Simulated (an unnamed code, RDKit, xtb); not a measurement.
# Isomers of C3H10ClNSi2, a sample narrowed down, part 2 of 2

Which of a sample of isomers of C3H10ClNSi2 is the most stable in the gas at 298.15 K, and what are its properties? The sample is small against all isomers, and the most stable one of this formula need not be in it.

xtb, the unnamed code and PySCF; isolated molecules. Earlier steps stand in the parts before.

**9. Last filter: a higher level**

Each finalist gets a single point at CCSD(T)/def2-SVP + MP2/def2-TZVPP - MP2/def2-SVP.

c468b, CCSD(T)/def2-SVP:

The input, input.yaml:

```yaml
crystal:
  periodic: [false, false, false]
  atoms:
    - {symbol: C, position_ang: [0.170700, 2.196588, 0.550118]}
    - {symbol: C, position_ang: [-1.369119, 0.586074, -0.515567]}
    - {symbol: C, position_ang: [-0.082319, -2.002803, 0.039960]}
    - {symbol: Cl, position_ang: [-3.051597, -2.099496, -1.440825]}
    - {symbol: N, position_ang: [-0.115212, 0.818352, 0.201620]}
    - {symbol: Si, position_ang: [-1.190396, -1.165388, -1.234335]}
    - {symbol: Si, position_ang: [0.643623, -0.544126, 1.008176]}
    - {symbol: H, position_ang: [1.167410, 2.278904, 1.014610]}
    - {symbol: H, position_ang: [-0.567077, 2.625119, 1.260226]}
    - {symbol: H, position_ang: [0.171992, 2.841168, -0.349130]}
    - {symbol: H, position_ang: [-1.480599, 1.319317, -1.337247]}
    - {symbol: H, position_ang: [-2.276208, 0.691223, 0.118447]}
    - {symbol: H, position_ang: [-0.568123, -1.128972, -2.584733]}
    - {symbol: H, position_ang: [-0.678050, -2.652292, 0.701685]}
    - {symbol: H, position_ang: [0.692049, -2.626596, -0.433163]}
    - {symbol: H, position_ang: [0.308327, -0.659390, 2.466555]}
    - {symbol: H, position_ang: [2.128996, -0.418263, 0.915133]}
basis:
  gaussian:
    orbitals: def2-SVP
correlation:
  method: ccsd_t
  frozen_orbitals: {Cl: 5, H: 0, C: 1, Si: 5, "N": 1}
```

Started as:

```console
$ dft run input.yaml --threads 4 --pin off --max-ram 7830MiB --events-out events.jsonl --progress --plain --runs-dir runs
```

What it wrote, cut to the lines that bear on the results:

```text
Warning: RAYON_NUM_THREADS=4 ignored (pool sized by the plan → 4); use --threads N
Functional definition: HF
  name "HF"
[...]
1592 factors; integrals over basis functions are off by at most 1.6e-3 eV
[...]
mean field -32949.41665630 eV, -1210.8687282024 hartree, gradient 2.1e-6 eV, S^2 0.000000; 0 other end points of the search recorded, 0 dependent functions left out
19 core orbitals not correlated: weight in the atoms' cores, before any rotation towards them, 1.000 or more for the frozen orbitals, at most 0.000 for the correlated occupied ones
reference -32949.41665630 eV, -1210.8687282024 hartree; 21, 21 occupied and 120, 120 virtual orbitals, 1592 factors
second order -24.83362888 eV of doubles, -0.00000000 eV of singles
cycle   1  -26.27695597 eV  change    -1.4e0 eV  update   1.1e-1
[...]
cycle   9  -27.09906732 eV  change   -4.2e-6 eV  update   2.2e-5
perturbative correction -0.82045774 eV, -0.0301512657 hartree
Total energy: -32977.33618136 eV, -1211.8947518236 hartree
```

Wall time 47 s (4 threads of Arm Neoverse V1, shared host); peak memory 1.5 GiB.

**10. c468b at MP2/def2-TZVPP**

Changes to input.yaml since step 9:

```diff
@@ -7,3 +7,3 @@
     - {symbol: Cl, position_ang: [-3.051597, -2.099496, -1.440825]}
-    - {symbol: N, position_ang: [-0.115212, 0.818352, 0.201620]}
+    - {symbol: "N", position_ang: [-0.115212, 0.818352, 0.201620]}
     - {symbol: Si, position_ang: [-1.190396, -1.165388, -1.234335]}
@@ -21,6 +21,3 @@
 basis:
-  gaussian:
-    orbitals: def2-SVP
-correlation:
-  method: ccsd_t
-  frozen_orbitals: {Cl: 5, H: 0, C: 1, Si: 5, "N": 1}
+  gaussian: {orbitals: def2-TZVPP}
+correlation: {method: mp2, frozen_orbitals: {Cl: 5, H: 0, C: 1, Si: 5, "N": 1}}
```

Started as:

```console
$ dft run input.yaml --threads 4 --pin off --max-ram 7830MiB --events-out events.jsonl --progress --plain --runs-dir runs
```

What it wrote:

```text
Warning: RAYON_NUM_THREADS=4 ignored (pool sized by the plan → 4); use --threads N
Functional definition: HF
  name "HF"
  exchange = exact_x
  correlation = 0
2259 factors; integrals over basis functions are off by at most 1.0e-3 eV
mean field evaluation 1: about -32959.1504 eV, gradient 4.2e1 eV
mean field evaluation 2: about -32959.5644 eV, gradient 4.2e1 eV
mean field evaluation 4: about -32964.4746 eV, gradient 5.9e0 eV
mean field evaluation 8: about -32964.5844 eV, gradient 2.9e-1 eV
mean field evaluation 16: about -32964.5849 eV, gradient 1.6e-6 eV
mean field -32964.58492362 eV, -1211.4261517449 hartree, gradient 1.6e-6 eV, S^2 0.000000; 0 other end points of the search recorded, 0 dependent functions left out
19 core orbitals not correlated: weight in the atoms' cores, before any rotation towards them, 1.000 or more for the frozen orbitals, at most 0.000 for the correlated occupied ones
reference -32964.58492362 eV, -1211.4261517449 hartree; 21, 21 occupied and 350, 350 virtual orbitals, 2259 factors
second order -31.46695406 eV of doubles, -0.00000000 eV of singles
Total energy: -32996.05187768 eV, -1212.5825409776 hartree
```

It took 16 s on 4 threads of Arm Neoverse V1, shared host; peak memory 1.6 GiB.

**11. c428a at CCSD(T)/def2-SVP**

The input, input.yaml:

```yaml
crystal:
  periodic: [false, false, false]
  atoms:
    - {symbol: C, position_ang: [0.198532, -0.931311, -1.888234]}
    - {symbol: C, position_ang: [-1.007825, -0.450661, -1.553475]}
    - {symbol: C, position_ang: [0.748022, 2.575450, -0.575489]}
    - {symbol: Cl, position_ang: [2.900627, 0.223435, 1.276666]}
    - {symbol: N, position_ang: [0.191390, 1.561252, 0.341153]}
    - {symbol: Si, position_ang: [-1.298857, 0.762122, -0.150516]}
    - {symbol: Si, position_ang: [1.100887, 1.190344, 1.766543]}
    - {symbol: H, position_ang: [0.334702, -1.647766, -2.706796]}
    - {symbol: H, position_ang: [1.106995, -0.634085, -1.351068]}
    - {symbol: H, position_ang: [-1.879822, -0.792660, -2.129774]}
    - {symbol: H, position_ang: [-1.856186, 0.066278, 1.044680]}
    - {symbol: H, position_ang: [-2.280535, 1.794152, -0.605246]}
    - {symbol: H, position_ang: [0.408672, 3.595048, -0.318596]}
    - {symbol: H, position_ang: [0.452211, 2.374259, -1.617873]}
    - {symbol: H, position_ang: [1.850406, 2.566959, -0.558245]}
    - {symbol: H, position_ang: [1.514015, 2.427435, 2.480666]}
    - {symbol: H, position_ang: [0.307768, 0.283783, 2.629611]}
basis:
  gaussian:
    orbitals: def2-SVP
correlation:
  method: ccsd_t
  frozen_orbitals: {Cl: 5, H: 0, C: 1, Si: 5, "N": 1}
```

Started as:

```console
$ dft run input.yaml --threads 4 --pin off --max-ram 7830MiB --events-out events.jsonl --progress --plain --runs-dir runs
```

What it wrote, cut to the lines that bear on the results:

```text
Warning: RAYON_NUM_THREADS=4 ignored (pool sized by the plan → 4); use --threads N
Functional definition: HF
  name "HF"
[...]
1588 factors; integrals over basis functions are off by at most 1.3e-3 eV
[...]
mean field -32949.30338349 eV, -1210.8645655032 hartree, gradient 1.1e-6 eV, S^2 0.000000; 0 other end points of the search recorded, 0 dependent functions left out; unrestricted orbitals would lower it
19 core orbitals not correlated: weight in the atoms' cores, before any rotation towards them, 1.000 or more for the frozen orbitals, at most 0.000 for the correlated occupied ones
reference -32949.30338349 eV, -1210.8645655032 hartree; 21, 21 occupied and 120, 120 virtual orbitals, 1588 factors
second order -24.58934571 eV of doubles, -0.00000000 eV of singles
cycle   1  -26.06885315 eV  change    -1.5e0 eV  update   1.2e-1
[...]
cycle   8  -26.96226875 eV  change   -3.5e-5 eV  update   5.1e-5
perturbative correction -0.82801260 eV, -0.0304289019 hartree
Total energy: -32977.09366484 eV, -1211.8858395059 hartree
```

It took 45 s on 4 threads of Arm Neoverse V1, shared host; peak memory 1.5 GiB.

For c428a the log finds that unrestricted Hartree-Fock orbitals lie lower, a sign to watch the closed-shell reference there.

**12. Putting it together**

Energies in kcal/mol from c468b; G adds the thermal terms to the CCSD(T)/def2-SVP + MP2/def2-TZVPP - MP2/def2-SVP energy. The columns left of the relaxed level are at the tight-binding geometries.

| label | SMILES | spin | GFN2-xTB | HF/STO-3G | r2SCAN-D4/def2-SVP | B3LYP/def2-SVP | HF/def2-SVP | MP2/def2-SVP | CCSD(T)/def2-SVP + MP2/def2-TZVPP - MP2/def2-SVP | G | share at equilibrium | T1 |
| --- | --- | --- | --- | --- | --- | --- | --- | --- | --- | --- | --- | --- |
| c468b | CN1C[Si@H](Cl)C[SiH2]1 | singlet | 0.0 | 0.0 | 0.0 | 0.0 | 0.0 | 0.0 | 0.0 | 0.0 | 82.6 % | 0.010 |
| c428a | C=C[SiH2]N(C)[SiH2]Cl | singlet | 5.6 | 41.1 | 12.6 | 7.3 | 2.6 | 8.2 | 5.6 | 0.9 | 17.4 % | 0.011 |
| c208b | N[Si@H]([SiH2]Cl)C1CC1 | singlet | 21.5 | 42.0 | 21.9 | 20.2 | 20.1 | 21.0 | 19.9 | 18.1 | < 0.1 % | 0.010 |

Lowest found: c468b, `CN1C[Si@H](Cl)C[SiH2]1`, a singlet. Some bond lengths: C1–N5 1.450 Å, C2–N5 1.463 Å, C2–Si6 1.902 Å, C3–Si6 1.885 Å, Cl4–Si6 2.093 Å, C3–Si7 1.895 Å, N5–Si7 1.756 Å, C1–H8 1.103 Å, C1–H9 1.110 Å, C1–H10 1.106 Å, C2–H11 1.107 Å, C2–H12 1.112 Å, Si6–H13 1.487 Å, C3–H14 1.102 Å, C3–H15 1.101 Å, Si7–H16 1.501 Å. Some angles: C1–N5–C2 116.0°, C1–N5–Si7 122.8°, C2–N5–Si7 118.2°, N5–C2–Si6 104.5°, C2–Si6–C3 102.1°, C2–Si6–Cl4 111.4°, C3–Si6–Cl4 113.0°, Si6–C3–Si7 103.2°, C3–Si7–N5 101.4°, N5–C1–H8 110.5°.

```xyz
17

C     0.1707    2.1966    0.5501
C    -1.3691    0.5861   -0.5156
C    -0.0823   -2.0028    0.0400
Cl   -3.0516   -2.0995   -1.4408
N    -0.1152    0.8184    0.2016
Si   -1.1904   -1.1654   -1.2343
Si    0.6436   -0.5441    1.0082
H     1.1674    2.2789    1.0146
H    -0.5671    2.6251    1.2602
H     0.1720    2.8412   -0.3491
H    -1.4806    1.3193   -1.3372
H    -2.2762    0.6912    0.1184
H    -0.5681   -1.1290   -2.5847
H    -0.6781   -2.6523    0.7017
H     0.6920   -2.6266   -0.4332
H     0.3083   -0.6594    2.4666
H     2.1290   -0.4183    0.9151
```

**13. Results**

This closing draws on all 2 parts.

| quantity | value |
| --- | --- |
| lowest structure found | CN1C[Si@H](Cl)C[SiH2]1, singlet |
| next finalist | C=C[SiH2]N(C)[SiH2]Cl, singlet, 0.9 kcal/mol higher in G |
| share at equilibrium, among the finalists | 82.6 % |
| funnel | 18 starts, 18 minima at GFN2-xTB, 12 screening runs, 3 relaxed, 3 ranked |

What this shows: The lowest structure found is `CN1C[Si@H](Cl)C[SiH2]1`. Its margin of 0.9 kcal/mol is inside the likely error of CCSD(T)/def2-SVP + MP2/def2-TZVPP - MP2/def2-SVP with harmonic terms (about 1.5 kcal/mol), so the order of the first two is not settled. GFN2-xTB, HF/STO-3G, r2SCAN-D4/def2-SVP, B3LYP/def2-SVP, HF/def2-SVP and MP2/def2-SVP already put its bonding pattern lowest among the structures in one piece. 8 minima inside the window were never screened. The search is not exhaustive (a finite list of starts, one conformer a finalist), so a lower isomer can't be ruled out. Only 5 drawn patterns were tried, so whole families of isomers are missing, and the result ranks this sample alone.
